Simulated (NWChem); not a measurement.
|  | SMILES | formula | geometry optimised at |
|---|---|---|---|
| A | C#CCC | C4H6 | PBE0/def2-SVP |
| B | O=C(O)[SiH2]F | CH3FO2Si | PBE0/def2-SVP |
| C | CB(O)Cl | CH4BClO | PBE0/def2-SVP |
| D | C=C=CBr | C3H3Br | PBE-D3(BJ)/def2-SVP |

Question: Rank by lowest singlet excitation energy, lowest first, as NWChem gives it at Hartree-Fock/6-31G*, CIS. Flexible species stand in one conformer each, which need not be the lowest.

Answer: D (5.29 eV), B (5.98 eV), A (6.53 eV), C (9.29 eV)
